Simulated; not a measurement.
**Ba3TeC3: a trial structure relaxed**

Aim: relax a trial structure of Ba3TeC3 and see where it ends.

Computed with an electronic-structure code (DFT PBE, scalar-relativistic, plane waves, PAW, unless a step's input says otherwise).

### 1 The structure to begin with

The structure is cubic, space group Pm-3m (No. 221). Conventional cell: a = 5.716 Å, b = 5.716 Å, c = 5.716 Å, α = 90.00°, β = 90.00°, γ = 90.00°. Around Ba (site symmetry 4/mmm) lie 2 Te at 2.86 Å and 4 C at 2.86 Å. Te (site symmetry m-3m) has 6 Ba at 2.86 Å as nearest neighbours. C (site symmetry 4/mmm) is surrounded by 4 Ba at 2.86 Å.

Coordinates:

```cif
data_structure
_symmetry_space_group_name_H-M 'Pm-3m'
_symmetry_Int_Tables_number 221
_cell_length_a 5.7163
_cell_length_b 5.7163
_cell_length_c 5.7163
_cell_angle_alpha 90.000
_cell_angle_beta 90.000
_cell_angle_gamma 90.000
_cell_volume 186.79
loop_
_atom_site_label
_atom_site_type_symbol
_atom_site_symmetry_multiplicity
_atom_site_Wyckoff_symbol
_atom_site_fract_x
_atom_site_fract_y
_atom_site_fract_z
_atom_site_occupancy
Ba1 Ba 3 c 0.50000 0.50000 0.00000 1
Te1 Te 1 b 0.50000 0.50000 0.50000 1
C1 C 3 d 0.50000 0.00000 0.00000 1
```

A structure generator made this guess: species swapped into a database cell of Ce3GaBr3 (Pm-3m, No. 221), with Ba on the Ce sites, Te on the Ga sites and C on the Br sites. Lengths come from tabulated atomic sizes and are only a guess.

### 2 Probe: one point on a coarse mesh

Input file input.yaml:

```yaml
crystal:
  lattice:
    - [5.71633314, 0.0, 0.0]
    - [0.0, 5.71633314, 0.0]
    - [0.0, 0.0, 5.71633314]
  atoms:
    - { symbol: Ba, position: [0.5, 0.5, 0.0] }
    - { symbol: Ba, position: [0.0, 0.5, 0.5] }
    - { symbol: Ba, position: [0.5, 0.0, 0.5] }
    - { symbol: Te, position: [0.5, 0.5, 0.5] }
    - { symbol: C, position: [0.5, 0.0, 0.0] }
    - { symbol: C, position: [0.0, 0.5, 0.0] }
    - { symbol: C, position: [0.0, 0.0, 0.5] }
basis:
  ecutwfc: 420
kpoints:
  mp_grid: { grid: [4, 4, 4] }
hamiltonian:
  xc: pbe
scf:
  occupations: { method: gaussian, width: 0.1 }
  lower_state_search: "off"
output:
  forces: true
  stress: true
  eigenvalues: true
```

Started as:

```console
$ dft run input.yaml --threads 1 --pin off --max-ram 2048MiB --backend cpu --events-out ev --progress --plain --runs-dir out
```

The program printed, shortened:

```text
[...]
SCF converged after 9 iterations
Free energy (F): -25566.057187 eV
[...]
E sigma→0 (E₀):  -25566.008491 eV
Entropy (-TS):   -0.097391 eV (-13.913 meV/atom)
Fermi energy:    7.252421 eV
[...]
--- Forces (eV/Å), atoms counted from 1 ---
  atom   1  Ba     0.00000000     0.00000000    -0.00000000
  atom   2  Ba     0.00000000     0.00000000     0.00000000
  atom   3  Ba    -0.00000000    -0.00000000     0.00000000
  atom   4  Te     0.00000000    -0.00000000    -0.00000000
  atom   5  C     -0.00000000    -0.00000000     0.00000000
  atom   6  C      0.00000000     0.00000000     0.00000000
  atom   7  C      0.00000000    -0.00000000     0.00000000
[...]
--- Stress (GPa, compression-positive) ---
       16.895269      -0.000000       0.000000
        0.000000      16.895269       0.000000
        0.000000       0.000000      16.895269
  P = ⅓ Tr σ = 16.8953 GPa (168.953 kbar)
--- Band table (eV; the first three rows and the last of 10) ---
[...]
```

Wall time 5 s (1 thread of AMD EPYC 7R43 (Zen 3), shared host); peak memory 0.51 GiB.

From the probe: pressure 16.9 GPa, largest force 0.00 eV/Å, gap on this mesh none (metal). A cheap, loose relaxation comes first.

### 3 Coarse relaxation

input.yaml, as its differences from that of step 2:

```diff
@@ -26 +26,6 @@
   eigenvalues: true
+relax:
+  adjacent_minimum: "off"
+  f_tol: 0.04
+  max_steps: 70
+  cell: { stress_tol: 0.4 }
```

Started as:

```console
$ dft run input.yaml --threads 1 --pin off --max-ram 2048MiB --backend cpu --events-out ev --progress --plain --runs-dir out
```

The program printed:

```text
Warning: RAYON_NUM_THREADS=1 ignored (pool sized by the plan → 1); use --threads N
Engine: dft, x86_64-unknown-linux-gnu
Pseudopotentials: kind: paw
Pseudopotential: Ba, paw, valence charge 10, recommended cutoff 420 eV (normal), Ba.paw
Pseudopotential: Te, paw, valence charge 16, recommended cutoff 420 eV (normal), Te.paw
Pseudopotential: C, paw, valence charge 4, recommended cutoff 420 eV (normal), C.paw
Functional definition: PBE
  parameter kappa = 0.804
  parameter beta = 0.06672455060314922
  exchange = pbe_x(kappa = kappa, mu = beta*pi^2/3)
  correlation = pbe_c(beta = beta)
Crystal: 7 atoms, lattice volume = 186.790 Å³
Basis set: ecut = 420 eV, 3743 PW (Γ), exchange–correlation on 80×80×80 points (8 copies of the dense FFT grid, shifted against one another)
Bands: 36, of which v1, the nominal top of the filled ones, is band 29 counted from 1 (28 counted from 0)
Symmetry: 48 space group operations
Space group: Pm-3m (ITA 221), of the structure as read, at distance tolerance 5.7e-5 Å
k-points: 10 of 64
Non-local potential: Ba, projectors of the file, l = 0: 3, l = 1: 2, l = 2: 2, l = 3: 2
Non-local potential: Te, projectors of the file, l = 0: 2, l = 1: 2, l = 2: 2, l = 3: 2
Non-local potential: C, projectors of the file, l = 0: 2, l = 1: 2, l = 2: 1
PAW form: soft (Blöchl's): semilocal exchange-correlation on the pseudo side does not see the compensation charge
PAW one-centre angular grid: Ba, 194 points (default); XC on 64 Gauss nodes
PAW one-centre angular grid: Te, 590 points (default); XC on 64 Gauss nodes
PAW one-centre angular grid: C, 110 points (default); XC on 64 Gauss nodes
Initial density: superposition of atomic densities (neutral atoms: chi_scale 0, normalization atom), corrected by the library's trained network
Initial wavefunctions: pseudopotential atomic-orbital guess
Functional: x = pbe(κ = 0.804, μ = 0.2195149727645171), c = pbe(β = 0.06672455060314922)
SCF iter   1: F=—  HF=-25566.090933 eV  |F-HF|=—  |Δ(HF+E_count)|=         —  Δρ=6.16e-3  dr2=2.08e-1  ethr=1.77e-3  ⟨swp⟩=10.2  Hψ=1997  notcnv=0
preconditioner: auto → LDOS  [metal: Δε(μ)=0.037 eV  Ē_g=8.741 eV  σ=0.100 eV  W_gap=0.20  n_scr=32 (ndim 8)  ℏωp=17.6 eV  f_vac=0.028  D(μ)=18.71/eV (n_scr^D=250)  β→1.0]
SCF iter   2: F=—  HF=-25566.061594 eV  |F-HF|=—  |Δ(HF+E_count)|=   2.93e-2  Δρ=3.55e-3  dr2=3.82e-2  ethr=3.58e-4  ⟨swp⟩=1.8  Hψ=454  notcnv=0  defer=7
SCF iter   3: F=—  HF=-25566.059267 eV  |F-HF|=—  |Δ(HF+E_count)|=   2.33e-3  Δρ=1.82e-3  dr2=1.62e-2  ethr=6.58e-5  ⟨swp⟩=1.0  Hψ=349  notcnv=0  defer=7
SCF iter   4: F=—  HF=-25566.057224 eV  |F-HF|=—  |Δ(HF+E_count)|=   2.04e-3  Δρ=7.32e-4  dr2=1.63e-3  ethr=2.80e-5  ⟨swp⟩=1.9  Hψ=404  notcnv=0  defer=7
SCF iter   5: F=—  HF=-25566.057114 eV  |F-HF|=—  |Δ(HF+E_count)|=   1.10e-4  Δρ=2.73e-4  dr2=2.48e-4  ethr=2.81e-6  ⟨swp⟩=2.4  Hψ=645  notcnv=0  defer=7
SCF iter   6: F=—  HF=-25566.057072 eV  |F-HF|=—  |Δ(HF+E_count)|=   4.19e-5  Δρ=7.57e-5  dr2=1.32e-5  ethr=4.28e-7  ⟨swp⟩=2.0  Hψ=634  notcnv=0  defer=7
SCF iter   7: F=—  HF=-25566.057186 eV  |F-HF|=—  |Δ(HF+E_count)|=   1.14e-4  Δρ=2.46e-5  dr2=2.50e-6  ethr=2.28e-8  ⟨swp⟩=2.0  Hψ=646  notcnv=0  defer=7
SCF iter   8: F=—  HF=-25566.057187 eV  |F-HF|=—  |Δ(HF+E_count)|=   2.91e-7  Δρ=6.24e-6  dr2=1.43e-7  ethr=4.31e-9  ⟨swp⟩=2.0  Hψ=620  notcnv=0  defer=7
SCF iter   9: F=-25566.057187 eV  HF=-25566.057187 eV  |F-HF|=1.18e-8  |Δ(HF+E_count)|=   6.64e-8  Δρ=1.84e-6  dr2=1.97e-8  ethr=1.72e-10  ⟨swp⟩=10.6  Hψ=1850  notcnv=0
SCF 1 converged in 9 iterations: F = -25566.057187 eV  dr2 = 1.97e-8
relax step   1: F+E_penalty+E_count = -25566.05718662 eV  Δ(F+E_penalty+E_count) = +0.000e0 eV  max|allowed force component| = 4.620e-29 eV/Å  Δτ_max = 0.0000 Å  P = +16.895 GPa  Ω = 186.790 Å³  (9 SCF iters, dr2 threshold 1.00e-7 eV, accepted)
Crystal: 7 atoms, lattice volume = 215.461 Å³
Basis set: ecut = 420 eV, 4169 PW (Γ), exchange–correlation on 80×80×80 points (8 copies of the dense FFT grid, shifted against one another)
Initial density: handed on by an earlier stage of this run
Initial wavefunctions: those handed on with the density
iter 1 solved again at ethr=1.33e-4 eV; its pass at ethr=3.10e-3 eV (dr2=7.74e-2 eV) is discarded
SCF iter   1: F=—  HF=-25568.205172 eV  |F-HF|=—  |Δ(HF+E_count)|=         —  Δρ=4.68e-3  dr2=7.77e-2  ethr=1.33e-4  ⟨swp⟩=1.8  Hψ=2312  notcnv=0
preconditioner: auto → LDOS  [metal: Δε(μ)=0.015 eV  Ē_g=8.614 eV  σ=0.100 eV  W_gap=0.08  n_scr=32 (ndim 8)  ℏωp=16.4 eV  f_vac=0.077  D(μ)=21.76/eV (n_scr^D=256)  β→1.0]
SCF iter   2: F=—  HF=-25568.195261 eV  |F-HF|=—  |Δ(HF+E_count)|=   9.91e-3  Δρ=3.10e-3  dr2=1.51e-2  ethr=1.33e-4  ⟨swp⟩=2.0  Hψ=719  notcnv=0
SCF iter   3: F=—  HF=-25568.197346 eV  |F-HF|=—  |Δ(HF+E_count)|=   2.09e-3  Δρ=7.67e-4  dr2=3.60e-3  ethr=2.61e-5  ⟨swp⟩=2.4  Hψ=637  notcnv=0
SCF iter   4: F=—  HF=-25568.198791 eV  |F-HF|=—  |Δ(HF+E_count)|=   1.44e-3  Δρ=4.24e-4  dr2=8.77e-4  ethr=6.21e-6  ⟨swp⟩=2.8  Hψ=671  notcnv=0
SCF iter   5: F=—  HF=-25568.198988 eV  |F-HF|=—  |Δ(HF+E_count)|=   1.97e-4  Δρ=1.76e-4  dr2=7.18e-5  ethr=1.51e-6  ⟨swp⟩=2.1  Hψ=632  notcnv=0
SCF iter   6: F=—  HF=-25568.199163 eV  |F-HF|=—  |Δ(HF+E_count)|=   1.74e-4  Δρ=4.82e-5  dr2=1.19e-5  ethr=1.24e-7  ⟨swp⟩=2.0  Hψ=621  notcnv=0
SCF iter   7: F=—  HF=-25568.199169 eV  |F-HF|=—  |Δ(HF+E_count)|=   6.63e-6  Δρ=2.55e-5  dr2=3.58e-6  ethr=2.06e-8  ⟨swp⟩=2.0  Hψ=556  notcnv=0
SCF iter   8: F=-25568.199168 eV  HF=-25568.199169 eV  |F-HF|=3.03e-7  |Δ(HF+E_count)|=   4.95e-7  Δρ=1.17e-5  dr2=6.04e-7  ethr=1.21e-9  ⟨swp⟩=5.2  Hψ=1867  notcnv=0
SCF 2 converged in 8 iterations: F = -25568.199168 eV  dr2 = 6.04e-7
relax step   2: F+E_penalty+E_count = -25568.19916835 eV  Δ(F+E_penalty+E_count) = -2.142e0 eV  max|allowed force component| = 9.081e-30 eV/Å  Δτ_max = 0.0000 Å  P = +7.855 GPa  Ω = 215.461 Å³  energy of the carried Pulay correction = -1.434e-2 eV  (8 SCF iters, dr2 threshold 7.00e-7 eV, accepted)
Crystal: 7 atoms, lattice volume = 246.926 Å³
Basis set: ecut = 420 eV, 4801 PW (Γ), exchange–correlation on 80×80×80 points (8 copies of the dense FFT grid, shifted against one another)
iter 1 solved again at ethr=2.66e-4 eV; its pass at ethr=3.10e-3 eV (dr2=1.54e-1 eV) is discarded
SCF iter   1: F=—  HF=-25569.091079 eV  |F-HF|=—  |Δ(HF+E_count)|=         —  Δρ=4.80e-3  dr2=1.54e-1  ethr=2.66e-4  ⟨swp⟩=1.9  Hψ=2450  notcnv=0
preconditioner: auto → LDOS  [metal: Δε(μ)=0.029 eV  Ē_g=8.576 eV  σ=0.100 eV  W_gap=0.16  n_scr=32 (ndim 8)  ℏωp=15.3 eV  f_vac=0.098  D(μ)=24.22/eV (n_scr^D=304)  β→1.0]
SCF iter   2: F=—  HF=-25569.064343 eV  |F-HF|=—  |Δ(HF+E_count)|=   2.67e-2  Δρ=4.27e-3  dr2=5.33e-2  ethr=2.66e-4  ⟨swp⟩=2.3  Hψ=641  notcnv=0
SCF iter   3: F=—  HF=-25569.064173 eV  |F-HF|=—  |Δ(HF+E_count)|=   1.71e-4  Δρ=1.82e-3  dr2=2.39e-2  ethr=9.18e-5  ⟨swp⟩=2.0  Hψ=580  notcnv=0
SCF iter   4: F=—  HF=-25569.061485 eV  |F-HF|=—  |Δ(HF+E_count)|=   2.69e-3  Δρ=7.77e-4  dr2=3.49e-3  ethr=4.12e-5  ⟨swp⟩=1.9  Hψ=560  notcnv=0
SCF iter   5: F=—  HF=-25569.061759 eV  |F-HF|=—  |Δ(HF+E_count)|=   2.74e-4  Δρ=4.30e-4  dr2=7.47e-4  ethr=6.03e-6  ⟨swp⟩=2.7  Hψ=724  notcnv=0
SCF iter   6: F=—  HF=-25569.061643 eV  |F-HF|=—  |Δ(HF+E_count)|=   1.16e-4  Δρ=1.84e-4  dr2=1.95e-4  ethr=1.29e-6  ⟨swp⟩=2.4  Hψ=674  notcnv=0
SCF iter   7: F=—  HF=-25569.061598 eV  |F-HF|=—  |Δ(HF+E_count)|=   4.50e-5  Δρ=5.81e-5  dr2=1.79e-5  ethr=3.36e-7  ⟨swp⟩=2.1  Hψ=599  notcnv=0
SCF iter   8: F=—  HF=-25569.061612 eV  |F-HF|=—  |Δ(HF+E_count)|=   1.41e-5  Δρ=1.91e-5  dr2=1.11e-6  ethr=3.08e-8  ⟨swp⟩=2.0  Hψ=598  notcnv=0
SCF iter   9: F=-25569.061614 eV  HF=-25569.061614 eV  |F-HF|=1.46e-7  |Δ(HF+E_count)|=   1.98e-6  Δρ=4.27e-6  dr2=6.17e-8  ethr=1.21e-9  ⟨swp⟩=9.7  Hψ=2082  notcnv=0
SCF 3 converged in 9 iterations: F = -25569.061614 eV  dr2 = 6.17e-8
relax step   3: F+E_penalty+E_count = -25569.06161448 eV  Δ(F+E_penalty+E_count) = -8.624e-1 eV  max|allowed force component| = 8.940e-30 eV/Å  Δτ_max = 0.0000 Å  P = +1.645 GPa  Ω = 246.926 Å³  energy of the carried Pulay correction = -2.791e-2 eV  (9 SCF iters, dr2 threshold 7.00e-7 eV, accepted)
[... 13 lines left out ...]
relax step   4: F+E_penalty+E_count = -25569.11674291 eV  Δ(F+E_penalty+E_count) = -5.513e-2 eV  max|allowed force component| = 4.146e-30 eV/Å  Δτ_max = 0.0000 Å  P = +0.298 GPa  Ω = 256.848 Å³  energy of the carried Pulay correction = -3.180e-2 eV  (8 SCF iters, dr2 threshold 7.00e-7 eV, accepted)
[... 13 lines left out ...]
relax step   5: F+E_penalty+E_count = -25569.23445853 eV  Δ(F+E_penalty+E_count) = -1.177e-1 eV  max|allowed force component| = 3.456e-30 eV/Å  Δτ_max = 0.0000 Å  P = +0.781 GPa  Ω = 256.848 Å³  stress off target by 7.81e-1 GPa  SCF on the basis re-selected at this cell (its energy is not comparable with the rows above)  (8 SCF iters)
[... 13 lines left out ...]
relax step   6: F+E_penalty+E_count = -25569.24920908 eV  Δ(F+E_penalty+E_count) = -1.475e-2 eV  max|allowed force component| = 1.396e-29 eV/Å  Δτ_max = 0.0000 Å  P = +0.059 GPa  Ω = 263.648 Å³  energy of the carried Pulay correction = -2.749e-3 eV  (7 SCF iters, dr2 threshold 7.00e-7 eV, accepted)
iter 1 solved again at ethr=3.09e-7 eV; its pass at ethr=3.10e-3 eV (dr2=1.79e-4 eV) is discarded
SCF iter   1: F=—  HF=-25569.250750 eV  |F-HF|=—  |Δ(HF+E_count)|=         —  Δρ=1.01e-4  dr2=4.02e-6  ethr=3.09e-7  ⟨swp⟩=3.1  Hψ=3004  notcnv=0
preconditioner: auto → LDOS  [metal: Δε(μ)=0.026 eV  Ē_g=8.694 eV  σ=0.100 eV  W_gap=0.15  n_scr=32 (ndim 8)  ℏωp=14.8 eV  f_vac=0.081  D(μ)=22.47/eV (n_scr^D=256)  β→1.0]
SCF iter   2: F=—  HF=-25569.251990 eV  |F-HF|=—  |Δ(HF+E_count)|=   1.24e-3  Δρ=2.05e-5  dr2=6.59e-7  ethr=6.92e-9  ⟨swp⟩=2.8  Hψ=602  notcnv=0
SCF iter   3: F=—  HF=-25569.251990 eV  |F-HF|=—  |Δ(HF+E_count)|=   1.15e-7  Δρ=5.14e-6  dr2=7.12e-8  ethr=1.14e-9  ⟨swp⟩=1.9  Hψ=404  notcnv=0
SCF iter   4: F=—  HF=-25569.251990 eV  |F-HF|=—  |Δ(HF+E_count)|=   1.68e-7  Δρ=2.48e-6  dr2=3.26e-8  ethr=1.23e-10  ⟨swp⟩=1.9  Hψ=431  notcnv=0
SCF iter   5: F=—  HF=-25569.251990 eV  |F-HF|=—  |Δ(HF+E_count)|=   2.20e-8  Δρ=1.31e-6  dr2=9.46e-9  ethr=5.62e-11  ⟨swp⟩=2.0  Hψ=411  notcnv=0
SCF iter   6: F=-25569.251990 eV  HF=-25569.251990 eV  |F-HF|=2.18e-11  |Δ(HF+E_count)|=   2.92e-9  Δρ=2.58e-7  dr2=3.76e-10  ethr=7.72e-12  ⟨swp⟩=7.3  Hψ=1618  notcnv=0
SCF 7 converged in 6 iterations: F = -25569.251990 eV  dr2 = 3.76e-10
relax step   7: F+E_penalty+E_count = -25569.25199015 eV  Δ(F+E_penalty+E_count) = -2.781e-3 eV  max|allowed force component| = 1.890e-29 eV/Å  Δτ_max = 0.0000 Å  P = +0.062 GPa  Ω = 263.648 Å³  stress off target by 6.19e-2 GPa  SCF on the basis re-selected at this cell (its energy is not comparable with the rows above)  (6 SCF iters)
basis re-selected at this cell: Δ(F+E_penalty+E_count) = -2.781e-3 eV, ΔP = +0.002 GPa vs the last step (what re-selecting the basis moved, of the pressure what is left beyond the Pulay correction that the steps carried, after the strain that the cell walked since its last selection, with what the two solves' SCF thresholds leave and, on support functions, any second-order correction that the steps lacked; it is no measure of the basis error at this ecutwfc). This SCF's stress stands 6.19e-2 GPa from its target on what of the cell is left free (relax.cell.stress_tol is 4.00e-1 GPa) and its largest allowed force component is 1.89e-29 eV/Å (relax.f_tol is 4.00e-2 eV/Å): within both
SCF converged after 6 iterations
Free energy (F): -25569.251990 eV
Harris-Foulkes:  -25569.251990 eV  (|F-HF|=2.18e-11)
Internal energy: -25569.139599 eV  (E = F + TS)
E sigma→0 (E₀):  -25569.195795 eV
Entropy (-TS):   -0.112391 eV (-16.056 meV/atom)
Fermi energy:    4.242630 eV
--- Per-component energies (eV) ---
  E_band       = -572.589451
  E_kinetic    = 916.958972
  E_local      = -3812.184887  (includes V_loc(G=0)·N_el)
  E_nonlocal   = -54.070974
  E_hartree    = 1775.890868
  E_xc         = -760.945591
  E_vxc        = -673.441465  (∫ρ·V_xc dr)
  E_paw        = -20632.950641  (= ΣΔE_a)
  E_vpaw       = -501.632368  (= ΣTr[D̂ρ^β])
  E_aug_tail   = -0.000175  (compensation charges beyond the density's cutoff)
  E_ewald      = -3001.837171
  E_smearing   = -0.112391  (= −TS)
  E_closure    = -0.000000  (closes the sum)
  Σ components = -25569.251990   (vs F -25569.251990, Δ=0.00e0)
--- Forces (eV/Å), atoms counted from 1 ---
  atom   1  Ba    -0.00000000    -0.00000000    -0.00000000
  atom   2  Ba    -0.00000000    -0.00000000    -0.00000000
  atom   3  Ba    -0.00000000     0.00000000     0.00000000
  atom   4  Te     0.00000000    -0.00000000    -0.00000000
  atom   5  C     -0.00000000     0.00000000     0.00000000
  atom   6  C      0.00000000     0.00000000     0.00000000
  atom   7  C      0.00000000    -0.00000000    -0.00000000
  max |Σ_I F_I| component: 2.96e-29 eV/Å
--- Stress (GPa, compression-positive) ---
        0.061908       0.000000      -0.000000
        0.000000       0.061908      -0.000000
       -0.000000      -0.000000       0.061908
  P = ⅓ Tr σ = 0.0619 GPa (0.619 kbar)
--- Band table (eV; the first three rows and the last of 10) ---
  k-point 0: bands = ["-31.3317", "-31.3317", "-31.3116", "-31.3116", "-31.3116", "-22.7398", "-22.6939", "-22.6939", "-8.3006", "-8.3006", "-8.3006", "-7.8951", "-7.8951", "-7.8951", "-7.8629", "-7.8629", "-7.8629", "-6.1759", "-3.8835", "-3.7333", "-3.7333", "3.3194", "3.3194", "3.3194", "4.3725", "4.3725", "4.3725", "4.7177", "4.7177", "4.7177", "4.8800", "4.8800", "4.8800", "5.9445", "5.9445", "5.9445"]
  k-point 1: bands = ["-31.3317", "-31.3316", "-31.3116", "-31.3116", "-31.3116", "-22.7341", "-22.7001", "-22.6938", "-8.4094", "-8.2827", "-8.2827", "-7.9488", "-7.9211", "-7.9046", "-7.9046", "-7.8721", "-7.8721", "-5.8378", "-3.8130", "-3.6964", "-3.6313", "2.5523", "3.2370", "3.2370", "4.0292", "4.2748", "4.2748", "4.2760", "4.6104", "4.6638", "4.6638", "4.8049", "4.8049", "6.0130", "6.5913", "6.5913"]
  k-point 2: bands = ["-31.3317", "-31.3315", "-31.3116", "-31.3116", "-31.3116", "-22.7245", "-22.7101", "-22.6938", "-8.5130", "-8.2628", "-8.2628", "-8.0059", "-7.9464", "-7.9209", "-7.9209", "-7.8766", "-7.8766", "-5.5151", "-3.7823", "-3.6165", "-3.5264", "1.8935", "3.1597", "3.1597", "3.6688", "3.8964", "4.1977", "4.1977", "4.5100", "4.6666", "4.6666", "4.7159", "4.7159", "6.0915", "7.5876", "7.5876"]
  k-point 9: bands = ["-31.3314", "-31.3314", "-31.3117", "-31.3117", "-31.3117", "-22.7097", "-22.7097", "-22.7097", "-9.1667", "-8.1507", "-8.1507", "-8.1507", "-7.9813", "-7.9813", "-7.7756", "-7.7756", "-7.7756", "-4.5793", "-3.3745", "-3.3745", "-3.3745", "1.5556", "1.5556", "1.5556", "3.3861", "3.6732", "3.6732", "3.6732", "3.8496", "3.8496", "3.8496", "4.8924", "4.8924", "8.8506", "9.0343", "9.0343"]
--- Relaxed structure (5 steps of the walk, 5 accepted, 2 SCFs on fresh bases) ---
  F+E_penalty+E_count = -25569.25199015 eV   max|allowed force component| = 1.890e-29 eV/Å   (the final SCF, on the basis selected at the relaxed cell)
  cell:  # Å, volume = 263.6478 Å³
    - [6.412214656304413, -4.108650548026103e-33, -1.1555579666323415e-33]
    - [-1.9259299443872355e-33, 6.412214656304413, 5.135813185032629e-34]
    - [1.2839532962581567e-34, 5.135813185032629e-34, 6.412214656304413]
  atoms:
    - { symbol: Ba, position: [0.49999999999999994, 0.49999999999999994, 2.890862310435719e-47] }
    - { symbol: Ba, position: [-3.2488791433525684e-47, 0.49999999999999994, 0.49999999999999994] }
    - { symbol: Ba, position: [0.49999999999999994, -1.6357320025764237e-48, 0.49999999999999994] }
    - { symbol: Te, position: [0.49999999999999994, 0.49999999999999994, 0.49999999999999994] }
    - { symbol: C, position: [0.49999999999999994, 8.386066554385273e-47, 3.083301369562357e-47] }
    - { symbol: C, position: [1.5933954095685634e-46, 0.49999999999999994, 1.5502035318534735e-47] }
    - { symbol: C, position: [8.367223563179123e-47, 5.860838456290167e-47, 0.49999999999999994] }
```

Wall time 42 s (1 thread of AMD EPYC 7R43 (Zen 3), shared host); peak memory 0.6 GiB.

Step by step:

```csv
step,energy from step 1 (eV/cell),largest force component (eV/Å),pressure (GPa),volume (Å³)
1,0.0000,0.0000,16.90,186.79
2,-2.1420,0.0000,7.86,215.46
3,-3.0044,0.0000,1.65,246.93
4,-3.0596,0.0000,0.30,256.85
5,-3.1773,0.0000,0.78,256.85
6,-3.1920,0.0000,0.06,263.65
7,-3.1948,0.0000,0.06,263.65
```

Step 1 is the start. Steps 5, 7 each repeat the geometry before them on a plane-wave basis chosen anew, so the energy can jump there without any move.

|  | before | after | change |
| --- | --- | --- | --- |
| a (Å) | 5.716 | 6.412 | +12.2 % |
| b (Å) | 5.716 | 6.412 | +12.2 % |
| c (Å) | 5.716 | 6.412 | +12.2 % |
| volume (Å³/atom) | 26.68 | 37.66 | +41.1 % |
| shortest distance (Å) | 2.858 | 3.206 | +12.2 % |
| space group (0.01 Å) | Pm-3m | Pm-3m | same |

The run keeps the 48 symmetry operations of the start, so it could not have lowered the symmetry.

[end of part 1 of 2]
